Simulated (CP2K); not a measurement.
# UPBE/DZVP-MOLOPT-SR-GTH (core potential) run of SiHCl2O (SMILES [O][SiH](Cl)Cl), part 2 of 2

CP2K 2026.2. Earlier steps stand in the parts before.

**3. The distorted shape at the same level**

File mol.inp:

```
&GLOBAL
 PROJECT mol
 RUN_TYPE ENERGY
 PRINT_LEVEL MEDIUM
&END GLOBAL

&FORCE_EVAL
 METHOD QUICKSTEP
 &DFT
  BASIS_SET_FILE_NAME BASIS_MOLOPT
  POTENTIAL_FILE_NAME GTH_POTENTIALS
  CHARGE 0
  MULTIPLICITY 2
  UKS T
  &QS
   METHOD GPW
   EPS_DEFAULT 1.0E-10
  &END QS
  &MGRID
   CUTOFF 400
   REL_CUTOFF 50
   NGRIDS 4
  &END MGRID
  &POISSON
   PERIODIC NONE
   POISSON_SOLVER MULTIPOLE
  &END POISSON
  &SCF
   SCF_GUESS ATOMIC
   EPS_SCF 1.0E-05
   MAX_SCF 40
   &OT ON
    MINIMIZER CG
    PRECONDITIONER FULL_ALL
   &END OT
   &OUTER_SCF
    EPS_SCF 1.0E-05
    MAX_SCF 5
   &END OUTER_SCF
  &END SCF
  &XC
   &XC_FUNCTIONAL PBE
   &END XC_FUNCTIONAL
  &END XC
  &PRINT
   &MOMENTS
    PERIODIC F
    REFERENCE COM
    MAX_MOMENT 1
   &END MOMENTS
   &MO_CUBES
    NLUMO 2
    NHOMO -1
    WRITE_CUBE F
   &END MO_CUBES
   &HIRSHFELD OFF
   &END HIRSHFELD
  &END PRINT
 &END DFT
 &SUBSYS
  &CELL
   ABC [angstrom] 9.6 10.9 9.8
   PERIODIC NONE
  &END CELL
  &COORD
   UNIT bohr
   O      0.7485111    -3.1866168     2.8235343
   Si     0.7337712    -1.9034928    -0.0152123
   Cl    -0.9896496     3.5802751     0.1148953
   Cl    -1.5270971    -3.8236435    -2.4429434
   H      3.4264420    -2.1172208    -0.7317964
  &END COORD
  &TOPOLOGY
   &CENTER_COORDINATES
   &END CENTER_COORDINATES
  &END TOPOLOGY
  &KIND O
   BASIS_SET DZVP-MOLOPT-SR-GTH-q6
   POTENTIAL GTH-PBE-q6
  &END KIND
  &KIND Si
   BASIS_SET DZVP-MOLOPT-SR-GTH-q4
   POTENTIAL GTH-PBE-q4
  &END KIND
  &KIND Cl
   BASIS_SET DZVP-MOLOPT-SR-GTH-q7
   POTENTIAL GTH-PBE-q7
  &END KIND
  &KIND H
   BASIS_SET DZVP-MOLOPT-SR-GTH-q1
   POTENTIAL GTH-PBE-q1
  &END KIND
 &END SUBSYS
&END FORCE_EVAL
```

The run is started by

```bash
$ OMP_NUM_THREADS=1 cp2k.psmp -i mol.inp -o mol.out
```

What it wrote:

```text
CP2K| version string:                                       CP2K version 2026.2
 CP2K| Input file name                                                   mol.inp

 GLOBAL| Basis set file name                                        BASIS_MOLOPT
 GLOBAL| Potential file name                                      GTH_POTENTIALS
 GLOBAL| Coordinate file name                                      __STD_INPUT__
 GLOBAL| Method name                                                        CP2K
 GLOBAL| Project name                                                        mol
 GLOBAL| Run type                                                         ENERGY
 GLOBAL| FFT library                                                       FFTW3
 GLOBAL| Diagonalization library                                       ScaLAPACK
 GLOBAL| Global print level                                               MEDIUM
 GLOBAL| Total number of message passing processes                             1
 GLOBAL| Number of threads for this process                                    1
 GLOBAL| CPU model name                                                  UNKNOWN

 CELL| Volume [angstrom^3]:                                          1025.472000
 CELL| Vector a [angstrom]:       9.600     0.000     0.000   |a| =     9.600000
 CELL| Vector b [angstrom]:       0.000    10.900     0.000   |b| =    10.900000
 CELL| Vector c [angstrom]:       0.000     0.000     9.800   |c| =     9.800000
 CELL| Angle (b,c), alpha [degree]:                                    90.000000
 CELL| Angle (a,c), beta  [degree]:                                    90.000000
 CELL| Angle (a,b), gamma [degree]:                                    90.000000
 CELL| Numerically orthorhombic:                                             YES
 CELL| Periodicity                                                          NONE

 GENERATE|  Preliminary Number of Bonds generated:                             0
 GENERATE|  Achieved consistency in connectivity generation.

 PW_GRID| Information for grid number                                          1
 PW_GRID| Cutoff [a.u.]                                                     26.8
 PW_GRID| spherical cutoff:                                                   NO
 PW_GRID|   Bounds   1              0      49                Points:          50
 PW_GRID|   Bounds   2              0      49                Points:          50
 PW_GRID|   Bounds   3              0      49                Points:          50
 PW_GRID| Volume element (a.u.^3)  0.5536E-01     Volume (a.u.^3)      6920.2282
 PW_GRID| Grid span                                                    HALFSPACE

 DFT| Spin unrestricted (spin-polarized) Kohn-Sham calculation               UKS
 DFT| Multiplicity                                                             2
 DFT| Number of spin states                                                    2
 DFT| Charge                                                                   0
 DFT| Self-interaction correction (SIC)                                       NO
 DFT| Cutoffs: density                                              1.000000E-10
 DFT|          gradient                                             1.000000E-10
 DFT|          tau                                                  1.000000E-10
 DFT|          cutoff_smoothing_range                               0.000000E+00
 DFT| XC density smoothing                                                  NONE
 DFT| XC derivatives                                                          PW

 FUNCTIONAL| PBE:

 QS| Method:                                                                 GPW
 QS| Density plane wave grid type                        NON-SPHERICAL FULLSPACE
 QS| Number of grid levels:                                                    4
 QS| Density cutoff [a.u.]:                                                200.0
 QS| Multi grid cutoff [a.u.]: 1) grid level                               200.0
 QS|                           2) grid level                                66.7
 QS|                           3) grid level                                22.2
 QS|                           4) grid level                                 7.4
 QS| Grid level progression factor:                                          3.0
 QS| Relative density cutoff [a.u.]:                                        25.0
 QS| Interaction thresholds: eps_pgf_orb:                                1.0E-05
 QS|                         eps_filter_matrix:                          0.0E+00
 QS|                         eps_core_charge:                            1.0E-12
 QS|                         eps_rho_gspace:                             1.0E-10
 QS|                         eps_rho_rspace:                             1.0E-10
 QS|                         eps_gvg_rspace:                             1.0E-05
 QS|                         eps_ppl:                                    1.0E-02
 QS|                         eps_ppnl:                                   1.0E-07

 ATOMIC KIND INFORMATION

  1. Atomic kind: O                                     Number of atoms:       1

     Orbital Basis Set                                     DZVP-MOLOPT-SR-GTH-q6

       Number of orbital shell sets:                                           1
       Number of orbital shells:                                               5
       Number of primitive Cartesian functions:                                5
[... 176 lines left out ...]
  Decoupling Energy:                                               0.0147382855
[... 7 lines left out ...]
  Decoupling Energy:                                               0.0006158328
[... 7 lines left out ...]
  Decoupling Energy:                                               0.0003924400
[... 7 lines left out ...]
  Decoupling Energy:                                               0.0003826580
[... 7 lines left out ...]
  Decoupling Energy:                                               0.0004187375
[... 7 lines left out ...]
  Decoupling Energy:                                               0.0003482077
[... 7 lines left out ...]
  Decoupling Energy:                                               0.0003507658
[... 7 lines left out ...]
  Decoupling Energy:                                               0.0003543820
[... 7 lines left out ...]
  Decoupling Energy:                                               0.0003588833
[... 7 lines left out ...]
  Decoupling Energy:                                               0.0003729303
[... 7 lines left out ...]
  Decoupling Energy:                                               0.0003636736
[... 7 lines left out ...]
  Decoupling Energy:                                               0.0003584939
[... 7 lines left out ...]
  Decoupling Energy:                                               0.0003706215
[... 7 lines left out ...]
  Decoupling Energy:                                               0.0003924960
[... 7 lines left out ...]
  Decoupling Energy:                                               0.0003921292
[... 7 lines left out ...]
  Decoupling Energy:                                               0.0003967203
[... 7 lines left out ...]
  Decoupling Energy:                                               0.0003843910
[... 7 lines left out ...]
  Decoupling Energy:                                               0.0004102076
[... 7 lines left out ...]
  Decoupling Energy:                                               0.0004072859
[... 7 lines left out ...]
  Decoupling Energy:                                               0.0004015387
[... 15 lines left out ...]
  Exchange-correlation energy:                                -10.70920840017845
[... 16 lines left out ...]
  Decoupling Energy:                                               0.0004127693
[... 7 lines left out ...]
  Decoupling Energy:                                               0.0004117667
[... 7 lines left out ...]
  Decoupling Energy:                                               0.0004085912
[... 7 lines left out ...]
  Decoupling Energy:                                               0.0004179189
[... 7 lines left out ...]
  Decoupling Energy:                                               0.0004202938
[... 7 lines left out ...]
  Decoupling Energy:                                               0.0004118542
[... 7 lines left out ...]
  Decoupling Energy:                                               0.0004146881
[... 7 lines left out ...]
  Decoupling Energy:                                               0.0004053088
[... 7 lines left out ...]
  Decoupling Energy:                                               0.0004116477
[... 7 lines left out ...]
  Decoupling Energy:                                               0.0004139557
[... 7 lines left out ...]
  Decoupling Energy:                                               0.0004145422
[... 7 lines left out ...]
  Decoupling Energy:                                               0.0004141137
[... 7 lines left out ...]
  Decoupling Energy:                                               0.0004147515
[... 7 lines left out ...]
  Decoupling Energy:                                               0.0004142660
[... 1 line left out ...]
  Decoupling Energy:                                               0.0004141699
     - OT LS       0.25E+00    1.0                      -50.4538879009
  Decoupling Energy:                                               0.0004141905
    28 OT CG       0.25E+00    1.8     0.00001442       -50.4538879026 -2.20E-08
  Decoupling Energy:                                               0.0004139959
     - OT LS       0.21E+00    1.0                      -50.4538879336
  Decoupling Energy:                                               0.0004140211
    29 OT CG       0.21E+00    1.8     0.00000844       -50.4538879343 -3.17E-08

  *** SCF run converged in    29 steps ***

  Electronic density on regular grids:        -24.9999999998        0.0000000002
  Core density on regular grids:               24.9999999979       -0.0000000021
  Total charge density on r-space grids:       -0.0000000019
  Total charge density g-space grids:          -0.0000000019

  Overlap energy of the core charge distribution:               0.00000001659221
  Self energy of the core charge distribution:               -120.62220906074114
  Core Hamiltonian energy:                                     29.65362548607073
  Hartree energy:                                              51.22656181669597
  Exchange-correlation energy:                                -10.71186619289502

  Total energy:                                               -50.45388793427725

  outer SCF iter =    2 RMS gradient =   0.84E-05 energy =        -50.4538879343
  outer SCF loop converged in   2 iterations or  136 steps

  Integrated spin density:                                          1.0000000001
  Integrated absolute spin density:                                 1.0984169621
  Ideal and single determinant S**2 :                    0.750000       0.756224

 !-----------------------------------------------------------------------------!
                     Mulliken Population Analysis

 #  Atom  Element  Kind  Atomic population (alpha,beta) Net charge  Spin moment
       1     O        1         3.435825     2.872320    -0.308145     0.563504
       2     Si       2         1.758796     1.807725     0.433479    -0.048929
       3     Cl       3         3.820805     3.387895    -0.208700     0.432909
       4     Cl       3         3.520599     3.489663    -0.010262     0.030936
       5     H        4         0.463976     0.442396     0.093628     0.021580
 # Total charge and spin       13.000000    12.000000     0.000000     1.000000

 !-----------------------------------------------------------------------------!

 ELECTRIC/MAGNETIC MOMENTS
  Reference Point [Bohr]              7.66248674      9.42752070      8.73723612
  Charges
    Electronic=    -25.00000000    Core=    25.00000000    Total=     0.00000000
  Dipoles are based on the traditional operator.
  Dipole moment [Debye]
    X=  0.9318250E+00 Y= -0.1343919E+01 Z= -0.2249998E+01  Total=      2.7815300

  Eigenvalues of the occupied subspace spin            1
 ---------------------------------------------
      -0.90496692     -0.81525154     -0.72950255     -0.51005438
      -0.41687200     -0.37749602     -0.36553324     -0.33450932
      -0.32808155     -0.31695320     -0.30112816     -0.29278695
      -0.27576452
 Fermi Energy [eV] :   -7.503934

  Eigenvalues of the occupied subspace spin            2
 ---------------------------------------------
      -0.87623162     -0.81316513     -0.71352636     -0.50742411
      -0.41008933     -0.37058491     -0.36213993     -0.33060603
      -0.31142730     -0.28708316     -0.27006373     -0.26970668
 Fermi Energy [eV] :   -7.339092

  Using OT eigensolver for additional unoccupied orbitals spin            1
  Lowest Eigenvalues of the unoccupied subspace spin            1
 -----------------------------------------------------
 OT| Eigensolver reached convergence in 161 iterations
      -0.17314090     -0.03887107

  Using OT eigensolver for additional unoccupied orbitals spin            2
  Lowest Eigenvalues of the unoccupied subspace spin            2
 -----------------------------------------------------
 OT| Eigensolver reached convergence in 103 iterations
      -0.26745490     -0.17160800

 HOMO - LUMO gap [eV] :    2.792531
 HOMO - LUMO gap [eV] :    0.061274

 ENERGY| Total FORCE_EVAL ( QS ) energy [hartree]            -50.453887934277247

 MEMORY| Estimated peak process memory [MiB]                                1040

 -------------------------------------------------------------------------------
 ----                             MULTIGRID INFO                            ----
 -------------------------------------------------------------------------------
 count for grid        1:          11396          cutoff [a.u.]          200.00
 count for grid        2:           8523          cutoff [a.u.]           66.67
 count for grid        3:           5249          cutoff [a.u.]           22.22
 count for grid        4:           1009          cutoff [a.u.]            7.41
 total gridlevel count  :          26177

 -------------------------------------------------------------------------------
 -                                                                             -
 -                                T I M I N G                                  -
 -                                                                             -
 -------------------------------------------------------------------------------
 SUBROUTINE                       CALLS  ASD         SELF TIME        TOTAL TIME
                                MAXIMUM       AVERAGE  MAXIMUM  AVERAGE  MAXIMUM
 CP2K                                 1  1.0    0.148    0.148  188.320  188.320
 qs_energies                          1  2.0    0.000    0.000  187.814  187.814
 scf_env_do_scf                       1  3.0    0.000    0.000  186.578  186.578
 scf_env_do_scf_inner_loop          136  4.0    0.010    0.010  183.569  183.569
 qs_ks_update_qs_env                138  5.0    0.001    0.001  149.455  149.455
 rebuild_ks_matrix                  136  6.0    0.000    0.000  149.446  149.446
 qs_ks_build_kohn_sham_matrix       136  7.0    0.015    0.015  149.446  149.446
 qs_vxc_create                      136  8.0    0.002    0.002  127.376  127.376
 fft_wrap_pw1pw2                   3360 10.1    0.053    0.053  104.959  104.959
 fft_wrap_pw1pw2_200               2124 11.7    0.521    0.521  100.607  100.607
 xc_rho_set_and_dset_create         136 10.0    2.026    2.026   89.643   89.643
 xc_vxc_pw_create                    69  9.0    1.437    1.437   83.456   83.456
 xc_pw_derive                      1230 11.0    0.013    0.013   63.877   63.877
 fft3d_s                           3361 12.1   63.142   63.142   63.155   63.155
 xc_functional_eval                 136 11.0    0.001    0.001   51.825   51.825
 -------------------------------------------------------------------------------

 -------------------------------------------------------------------------------
```

It took 3.1 min on 1 thread of Arm Neoverse V2, shared host; peak memory 1 GiB.

**4. What came out**

The summary covers parts 1 to 2.

Level: UPBE/DZVP-MOLOPT-SR-GTH (core potential).

| quantity | value |
| --- | --- |
| first shape: total energy | -50.53593 Eh |
| first shape: dipole moment | 1.34 D |
| first shape: HOMO energy (highest over α and β) | -7.69 eV |
| first shape: LUMO energy (lowest over α and β) | -6.84 eV |
| first shape: ⟨S²⟩ | 0.753 |
| distorted shape: total energy | -50.45389 Eh |
| distorted shape: dipole moment | 2.78 D |
| distorted shape: HOMO energy (highest over α and β) | -7.34 eV |
| distorted shape: LUMO energy (lowest over α and β) | -7.28 eV |
| distorted shape: ⟨S²⟩ | 0.756 |
| energy change with the Si2–Cl3 bond stretched from 2.028 to 3.043 Å | 2.232 eV |

In words: With the Si2–Cl3 bond stretched from 2.028 to 3.043 Å the energy rises by 2.23 eV (51 kcal/mol). The first shape isn't relaxed at this level, so the change isn't measured from a minimum.
